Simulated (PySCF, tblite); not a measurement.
# C₄H₁₄Ge₂Si: geometry, infrared bands and NMR shifts

Wanted: the infrared bands and NMR shifts of C₄H₁₄Ge₂Si (`C=CC[CH2][GeH2][GeH2][SiH3]`), by calculation.

The runs use tblite 0.8.0 and PySCF 2.14.0, with density-fitted response routines of our own; the level of theory stands in each step. All values are computed, except where a source is named. Atoms count from 0, in the outputs and in this text.

### Step 1. The molecule as given

21 atoms, charge 0, multiplicity 1; geometry from: force field or distance geometry start.

Bonds of the start (Å): C0–C1 1.33, C1–C2 1.51, C2–C3 1.50, C3–Ge4 1.92, Ge4–Ge5 2.38, Ge5–Si6 2.34, C0–H7 1.09, C0–H8 1.08, C1–H9 1.09, C2–H10 1.11, C2–H11 1.12, C3–H12 1.13, C3–H13 1.10, Ge4–H14 1.58, Ge4–H15 1.54, Ge5–H16 1.55, Ge5–H17 1.56, Si6–H18 1.48, Si6–H19 1.47, Si6–H20 1.48.

### Step 2. Optimising the geometry with GFN2-xTB

What the job is given:

```
{"job": {"kind": "relax", "xc": "GFN2-xTB", "basis": "xTB"}, "charge": 0, "multiplicity": 1}
C     -4.026200    -0.713500     0.086300
C     -3.075300     0.084200    -0.394400
C     -1.611100    -0.214800    -0.205500
C     -1.039600     0.955400     0.544200
Ge     0.832700     0.843100     0.935000
Ge     2.021600    -0.681000    -0.449800
Si     4.280600    -0.298400     0.009600
H     -5.045500    -0.385200    -0.101800
H     -3.831900    -1.628300     0.635900
H     -3.308000     1.000200    -0.932100
H     -1.499300    -1.181300     0.327700
H     -1.174800    -0.346400    -1.223400
H     -1.590600     1.041000     1.524000
H     -1.284800     1.868800    -0.020900
H      1.426300     2.265500     0.580600
H      1.142400     0.594300     2.423000
H      1.766900    -2.168600    -0.090500
H      1.749300    -0.439900    -1.966400
H      4.809900    -1.468900     0.739700
H      5.048200     0.032100    -1.193900
H      4.400400     0.858500     0.927000
```

Started as:

```bash
OMP_NUM_THREADS=1 python probes_run.py task.json out
```

This one command runs all jobs of the session in turn.

Log:

```text
step      E/eV     max force
  0    -577.79998    1.667
  1    -577.91755    0.663
  2    -577.97748    0.852
  3    -578.02077    0.598
  4    -578.06014    0.612
  5    -578.09267    0.419
  6    -578.11499    0.440
  7    -578.12795    0.284
  8    -578.13739    0.242
  9    -578.14512    0.210
 10    -578.15164    0.173
 11    -578.15663    0.149
 12    -578.16193    0.201
 13    -578.16811    0.213
 14    -578.17357    0.158
 15    -578.17715    0.106
 16    -578.17956    0.114
 17    -578.18173    0.143
 18    -578.18403    0.158
 19    -578.18637    0.144
 20    -578.18872    0.110
 21    -578.19121    0.181
 22    -578.19382    0.189
 23    -578.19614    0.147
 24    -578.19798    0.113
 25    -578.19958    0.091
 26    -578.20119    0.130
 27    -578.20289    0.125
 28    -578.20452    0.122
 29    -578.20591    0.099
 30    -578.20707    0.099
 31    -578.20811    0.105
 32    -578.20922    0.097
 33    -578.21060    0.124
 34    -578.21232    0.144
 35    -578.21414    0.109
 36    -578.21564    0.101
 37    -578.21666    0.070
 38    -578.21743    0.098
 39    -578.21821    0.101
 40    -578.21913    0.099
 41    -578.22021    0.110
 42    -578.22144    0.088
 43    -578.22266    0.074
 44    -578.22377    0.076
 45    -578.22484    0.097
 46    -578.22597    0.104
 47    -578.22725    0.093
 48    -578.22878    0.089
 49    -578.23041    0.100
 50    -578.23195    0.121
 51    -578.23333    0.121
 52    -578.23451    0.105
 53    -578.23556    0.083
 54    -578.23667    0.075
 55    -578.23786    0.067
 56    -578.23903    0.088
 57    -578.23995    0.077
 58    -578.24056    0.047
 59    -578.24099    0.039
 60    -578.24140    0.043
 61    -578.24187    0.057
 62    -578.24241    0.062
 63    -578.24298    0.056
 64    -578.24356    0.055
 65    -578.24420    0.075
 66    -578.24496    0.081
 67    -578.24576    0.059
 68    -578.24650    0.056
 69    -578.24715    0.062
 70    -578.24783    0.069
 71    -578.24872    0.069
 72    -578.24980    0.085
 73    -578.25081    0.073
 74    -578.25160    0.054
 75    -578.25225    0.067
 76    -578.25279    0.054
 77    -578.25339    0.062
 78    -578.25406    0.055
 79    -578.25469    0.051
 80    -578.25525    0.052
 81    -578.25585    0.045
 82    -578.25631    0.040
 83    -578.25665    0.041
 84    -578.25702    0.044
 85    -578.25756    0.052
 86    -578.25835    0.063
 87    -578.25920    0.061
 88    -578.25982    0.042
 89    -578.26013    0.031
 90    -578.26028    0.023
 91    -578.26040    0.029
 92    -578.26054    0.026
 93    -578.26069    0.036
 94    -578.26082    0.034
 95    -578.26096    0.028
 96    -578.26104    0.020
 97    -578.26110    0.025
 98    -578.26119    0.027
 99    -578.26131    0.028
100    -578.26147    0.034
101    -578.26166    0.032
102    -578.26183    0.026
103    -578.26197    0.025
104    -578.26208    0.023
105    -578.26217    0.021
106    -578.26227    0.024
107    -578.26240    0.027
108    -578.26258    0.037
109    -578.26280    0.045
110    -578.26299    0.035
111    -578.26310    0.021
112    -578.26317    0.019
113    -578.26322    0.018
114    -578.26331    0.024
115    -578.26344    0.028
116    -578.26364    0.040
117    -578.26388    0.044
118    -578.26410    0.031
119    -578.26429    0.029
120    -578.26445    0.028
121    -578.26462    0.027
122    -578.26478    0.029
123    -578.26491    0.025
124    -578.26502    0.023
125    -578.26512    0.036
126    -578.26525    0.036
127    -578.26546    0.026
128    -578.26559    0.027
129    -578.26574    0.025
130    -578.26590    0.023
131    -578.26611    0.025
132    -578.26632    0.040
133    -578.26651    0.041
134    -578.26665    0.027
135    -578.26675    0.023
136    -578.26687    0.030
137    -578.26703    0.038
138    -578.26723    0.040
139    -578.26740    0.031
140    -578.26751    0.022
141    -578.26757    0.015
142    -578.26763    0.017
143    -578.26768    0.022
144    -578.26774    0.028
145    -578.26780    0.027
146    -578.26785    0.018
147    -578.26789    0.013
148    -578.26791    0.010
149    -578.26792    0.007
```

Step by step: (not every step is listed)

```
step  energy from step 0 (eV)  largest force (eV/Å)
   0                   0.0000                1.6666
   1                  -0.1176                0.6633
   2                  -0.1775                0.8522
   3                  -0.2208                0.5982
   4                  -0.2602                0.6123
   5                  -0.2927                0.4194
   6                  -0.3150                0.4402
   7                  -0.3280                0.2839
   8                  -0.3374                0.2417
  21                  -0.3912                0.1810
  34                  -0.4123                0.1445
  47                  -0.4273                0.0927
  60                  -0.4414                0.0434
  73                  -0.4508                0.0730
  86                  -0.4584                0.0635
  99                  -0.4613                0.0278
 112                  -0.4632                0.0192
 125                  -0.4651                0.0355
 138                  -0.4673                0.0400
 144                  -0.4678                0.0276
 145                  -0.4678                0.0268
 146                  -0.4679                0.0182
 147                  -0.4679                0.0132
 148                  -0.4679                0.0105
 149                  -0.4679                0.0073
```

Close pairs (by a distance rule), those that changed most:

```
   bond  before (Å)  after (Å)  change (Å)
 C3–Ge4       1.916      1.986      +0.070
Ge4–H14       1.582      1.517      -0.064
Ge5–H17       1.560      1.520      -0.040
 C3–H12       1.127      1.091      -0.036
Ge5–H16       1.551      1.519      -0.033
Ge4–Ge5       2.378      2.403      +0.025
  C2–C3       1.503      1.528      +0.025
Ge4–H15       1.540      1.516      -0.024
```

The end geometry stands in the next job.

### Step 3. Harmonic vibrations with GFN2-xTB

What the job is given:

```
{"job": {"kind": "ir", "xc": "GFN2-xTB", "basis": "xTB"}, "charge": 0, "multiplicity": 1}
C     -4.121771    -0.763092     0.016316
C     -3.070384    -0.133878    -0.473627
C     -1.679380    -0.260642     0.056267
C     -1.108259     1.096613     0.462564
Ge     0.764328     0.923380     1.101005
Ge     2.167920    -0.330878    -0.393117
Si     4.502128    -0.403921    -0.149399
H     -5.108409    -0.637150    -0.396402
H     -4.038480    -1.439366     0.851636
H     -3.181915     0.541787    -1.312981
H     -1.667892    -0.939130     0.913342
H     -1.038403    -0.691055    -0.723472
H     -1.728448     1.541549     1.242674
H     -1.132169     1.773670    -0.393915
H      1.305860     2.313700     1.377318
H      0.740972     0.304537     2.484828
H      1.593263    -1.736316    -0.428323
H      1.778594     0.122968    -1.790414
H      4.898329    -1.657338     0.493697
H      5.151535    -0.322632    -1.458041
H      4.963662     0.714138     0.674276
```

Log:

```text
mode    cm-1     km/mol
  1     -23.7      0.02
  2      14.5      0.26
  3      27.6      0.01
  4      50.3      0.22
  5      68.7      0.19
  6      77.8      0.15
  7      98.7      0.06
  8     178.7      0.72
  9     237.0      5.47
 10     247.4     25.43
 11     269.8      1.34
 12     332.4      4.89
 13     366.6      2.17
 14     422.0      0.47
 15     457.6     30.94
 16     467.4     43.94
 17     552.7    159.49
 18     560.2    663.07
 19     591.3    254.80
 20     650.8      0.63
 21     666.1     92.98
 22     691.6     17.02
 23     744.2     50.28
 24     779.1    425.56
 25     781.7    227.15
 26     785.0    130.48
 27     859.4    357.04
 28     890.3     19.83
 29     894.3    101.47
 30     904.2     22.10
 31     945.3      9.47
 32    1021.2     17.61
 33    1052.9     14.91
 34    1069.1      5.45
 35    1162.6      9.19
 36    1198.2      5.61
 37    1254.1      3.28
 38    1285.9      2.45
 39    1321.5      2.67
 40    1418.3      3.42
 41    1460.0      0.38
 42    1467.3      0.58
 43    1719.0     16.37
 44    1810.8     58.55
 45    1847.1    725.68
 46    1884.8    246.89
 47    1915.6    902.98
 48    2246.6     97.44
 49    2254.5    373.30
 50    2255.4    366.45
 51    2899.3     45.48
 52    2946.2     39.77
 53    2959.0     53.53
 54    2961.4     20.68
 55    3045.6     42.28
 56    3097.0     26.36
 57    3122.1     63.47
```

The strongest bands and the atoms that carry them (share of the mass-weighted mode):

```
cm⁻¹  km/mol                                   atoms
 560   663.1                      H15 44 %, H17 31 %
 591   254.8             H16 23 %, C3 16 %, H14 14 %
 779   425.6            H19 33 %, H18 28 %, H20 22 %
 859   357.0                      H14 46 %, H15 45 %
1847   725.7  H14 42 %, H15 33 %, H17 13 %, H16 11 %
1916   903.0                      H15 51 %, H14 39 %
2254   373.3                      H20 52 %, H18 42 %
2255   366.4                      H19 69 %, H20 17 %
```

### Step 4. Shielding tensors: PBE0/pcSseg-1

Same as in step 3 but for these lines:

```diff
@@ -1,2 +1,2 @@
-{"job": {"kind": "ir", "xc": "GFN2-xTB", "basis": "xTB"}, "charge": 0, "multiplicity": 1}
+{"job": {"kind": "nmr", "xc": "PBE0", "basis": "pcSseg-1"}, "charge": 0, "multiplicity": 1}
 C     -4.121771    -0.763092     0.016316
```

Level: GIAO PBE0/pcSseg-1 NMR shielding, non-relativistic, gas phase.

Log:

```text
coarse grid: 76576 points
cycle   1  E = -4602.9034511357  dE = -9.932e-01  |g| = 1.205e+00  |ddm| = 4.186e+00
cycle   2  E = -4602.8663821152  dE =  3.707e-02  |g| = 1.188e+00  |ddm| = 1.189e+00
cycle   3  E = -4603.0037002937  dE = -1.373e-01  |g| = 1.309e-01  |ddm| = 8.062e-01
cycle   4  E = -4603.0063020248  dE = -2.602e-03  |g| = 5.216e-02  |ddm| = 1.619e-01
cycle   5  E = -4603.0070142848  dE = -7.123e-04  |g| = 1.137e-02  |ddm| = 5.196e-02
cycle   6  E = -4603.0070467076  dE = -3.242e-05  |g| = 3.148e-03  |ddm| = 1.316e-02
cycle   7  E = -4603.0070490849  dE = -2.377e-06  |g| = 9.561e-04  |ddm| = 3.073e-03
final grid: 158048 points
cycle   8  E = -4603.0070283377  dE =  1.065e-07  |g| = 1.294e-03  |ddm| = 2.886e-03
cycle   9  E = -4603.0070279053  dE =  4.324e-07  |g| = 1.899e-03  |ddm| = 2.726e-03
cycle  10  E = -4603.0070287452  dE = -8.399e-07  |g| = 1.802e-04  |ddm| = 1.501e-03
cycle  11  E = -4603.0070287544  dE = -9.206e-09  |g| = 3.213e-05  |ddm| = 1.971e-04
cycle  12  E = -4603.0070287546  dE = -1.946e-10  |g| = 4.011e-06  |ddm| = 3.103e-05
converged SCF energy = -4603.0070287546

GIAO shielding tensors (ppm)
atom      isotropic    diamagn.    paramagn.     s11        s22        s33       span
  0 C       66.811     251.708    -184.897    -43.484     86.779    157.138    200.622
  1 C       36.454     255.610    -219.156    -86.604     47.015    148.950    235.554
  2 C      148.835     248.699     -99.864    135.216    140.967    170.321     35.106
  3 C      168.990     254.353     -85.363    157.434    168.183    181.352     23.918
  4 Ge    1553.251    2756.234   -1202.983   1445.633   1532.581   1681.538    235.905
  5 Ge    1742.000    2761.104   -1019.104   1708.685   1742.361   1774.955     66.270
  6 Si     458.978     879.243    -420.265    450.375    453.533    473.026     22.651
  7 H       26.510      26.523      -0.013     23.557     25.204     30.769      7.212
  8 H       26.348      31.267      -4.919     22.809     25.332     30.902      8.093
  9 H       25.622      30.474      -4.852     22.669     24.529     29.669      6.999
 10 H       29.700      34.805      -5.105     24.772     29.915     34.413      9.641
 11 H       29.356      34.402      -5.046     22.590     31.374     34.105     11.514
 12 H       30.609      32.601      -1.992     25.233     29.211     37.384     12.151
 13 H       30.602      33.847      -3.245     25.635     29.553     36.616     10.981
 14 H       27.769      30.451      -2.682     20.359     22.985     39.963     19.604
 15 H       27.855      30.966      -3.111     20.858     23.121     39.587     18.729
 16 H       28.405      32.084      -3.679     20.545     24.600     40.069     19.524
 17 H       28.526      31.990      -3.464     20.622     24.476     40.479     19.858
 18 H       28.007      27.445       0.562     23.754     25.770     34.497     10.743
 19 H       27.945      27.310       0.636     23.590     25.596     34.650     11.060
 20 H       28.119      27.561       0.558     23.523     26.779     34.054     10.531
```

It took 87 s on 1 thread of Arm Neoverse V1, shared host; peak memory 1.2 GiB.

Shifts follow as δ = σ(reference) − σ, with reference shieldings (ppm) from runs at the same level and on the same kind of geometry: 1H TMS 31.72, 13C TMS 186.9, 29Si TMS 349.2, 73Ge GeMe4 1331. The references are single molecules in the gas phase. Atoms listed in one row are averaged.

```
        atoms                               environment  σ (ppm)  δ (ppm)
           C1                                 alkene CH     36.5    150.5
           C0                      terminal =CH2 carbon     66.8    120.1
           C2                           allylic sp3 CH2    148.8     38.1
           C3                      sp3 CH2 bonded to Ge    169.0     17.9
           H9                  hydrogen on an alkene CH    25.62     6.09
           H8        hydrogen on a terminal =CH2 carbon    26.35     5.37
           H7        hydrogen on a terminal =CH2 carbon    26.51     5.21
     H14, H15   hydrogen on a germanium bonded to C, Ge    27.81     3.90
H18, H19, H20        hydrogen on a silicon bonded to Ge    28.02     3.69
     H16, H17  hydrogen on a germanium bonded to Ge, Si    28.47     3.25
     H10, H11            hydrogen on an allylic sp3 CH2    29.53     2.19
     H12, H13       hydrogen on an sp3 CH2 bonded to Ge    30.61     1.11
          Ge4            germanium bonded to C, Ge, 2 H     1553     -222
          Ge5           germanium bonded to Ge, Si, 2 H     1742     -411
          Si6                 silicon bonded to Ge, 3 H    459.0   -109.8
```

Charges from the same density, by scheme (e):

```
atoms  Mulliken    IAO  Hirshfeld  ESP fit
   C0     -0.15  -0.33      -0.11    -0.48
   C1     -0.22  -0.13      -0.04    -0.21
   C2     -0.20  -0.25      -0.07     0.19
   C3     -0.50  -0.47      -0.14    -0.20
  Ge4      0.22   0.37       0.24     0.16
  Ge5     -0.34   0.04       0.13     0.03
  Si6      0.42   0.34       0.23     0.28
```

Mayer bond orders: C0–C1 2.00, C1–C2 1.03, C2–C3 1.00, C3–Ge4 0.94, Ge4–Ge5 0.92, Ge5–Si6 0.88.

The fields below are evaluated on a grid from the run's orbitals.

Frontier orbitals at PBE0/pcSseg-1, with the share of their density that lies nearest to each atom:

```
orbital  energy (eV)                         lies on
   HOMO        -7.44  C0, C1 about 33 % each; C3 6 %
   LUMO        -0.33    Ge5 18 %; Ge4 13 %; Si6 13 %
```

ELF in a plane through or near 10 of the atoms.

Values, 10 rows by 14 columns:
```
0.00 0.00 0.00 0.00 0.00 0.00 0.00 0.00 0.00 0.00 0.00 0.00 0.00 0.00
0.00 0.00 0.00 0.00 0.00 0.24 0.36 0.01 0.00 0.00 0.00 0.00 0.00 0.00
0.00 0.00 0.00 0.00 0.01 1.00 0.99 0.05 0.33 0.20 0.00 0.00 0.00 0.00
0.00 0.02 0.98 0.78 0.01 0.61 0.21 0.54 0.97 0.87 0.01 0.00 0.00 0.00
0.00 0.12 1.00 0.96 0.23 0.72 0.28 0.82 0.37 0.06 0.66 0.25 0.00 0.00
0.00 0.04 0.30 0.69 0.62 0.71 0.43 0.06 0.33 0.88 0.91 0.92 0.85 0.00
0.00 0.08 0.83 0.26 0.58 0.16 0.26 0.60 0.98 0.48 0.87 0.96 0.93 0.00
0.00 0.00 0.12 0.04 0.05 0.48 0.27 0.00 0.07 0.05 0.52 0.07 0.00 0.00
0.00 0.00 0.00 0.00 0.00 0.00 0.00 0.00 0.00 0.00 0.00 0.00 0.00 0.00
0.00 0.00 0.00 0.00 0.00 0.00 0.00 0.00 0.00 0.00 0.00 0.00 0.00 0.00
```
The map spans 15.5 Å across and 10.4 Å up, centred on the molecule. Atoms in the plane (x, y in Å): C1 (3.1, -0.5), C2 (1.7, -0.2), C3 (1.1, 1.1), Ge5 (-2.2, -0.6), Si6 (-4.5, -0.5), H7 (5.1, -0.8), H11 (1.0, -1.1), H12 (1.7, 1.9), H14 (-1.3, 2.6), H20 (-5.0, 0.9).

On the surface of density 0.002 e/bohr³ the electrostatic potential runs from -0.63 V near C0 to 0.96 V near Si6.

### Step 5. Outcome

```
                                                              quantity                                               value
                             strongest single infrared mode (GFN2-xTB)                               1916 cm⁻¹, 903 km/mol
                                          zero-point energy (GFN2-xTB)                                       93.3 kcal/mol
                                13C shifts against TMS (PBE0/pcSseg-1)                        150.5, 120.1, 38.1, 17.9 ppm
1H shifts against TMS (PBE0/pcSseg-1, means over atoms taken as alike)  6.09, 5.37, 5.21, 3.90, 3.69, 3.25, 2.19, 1.11 ppm
                             73Ge shifts against GeMe4 (PBE0/pcSseg-1)                                      -222, -411 ppm
                               29Si shifts against TMS (PBE0/pcSseg-1)                                          -109.8 ppm
                                 surface potential, least and greatest                                  -0.63 V and 0.96 V
```

Relaxing lowered the energy by 0.468 eV in 149 steps; the close pair that moved most is C3–Ge4, from 1.916 to 1.986 Å. The lowest mode is imaginary (24i cm⁻¹), so the xTB geometry is not a minimum. The strongest single mode, at 1916 cm⁻¹, moves mainly H15 and H14. GFN2-xTB is a fitted tight-binding method: band positions and strengths are rough. Its intensities can rank the bands wrongly. C1 (alkene CH) lies farthest downfield among carbon, at 150.5 ppm; the olefinic region. H9 (hydrogen on an alkene CH) lies farthest downfield among hydrogen, at 6.09 ppm; attached to an sp2 carbon and in the plane of the double bond. By nearest atom (PBE0/pcSseg-1), the HOMO sits on C0, C1 about 33 % each; C3 6 % and the LUMO on Ge5 18 %; Ge4 13 %. Spin-orbit coupling is left out, which matters for shieldings and couplings at and beside the heavy atoms.
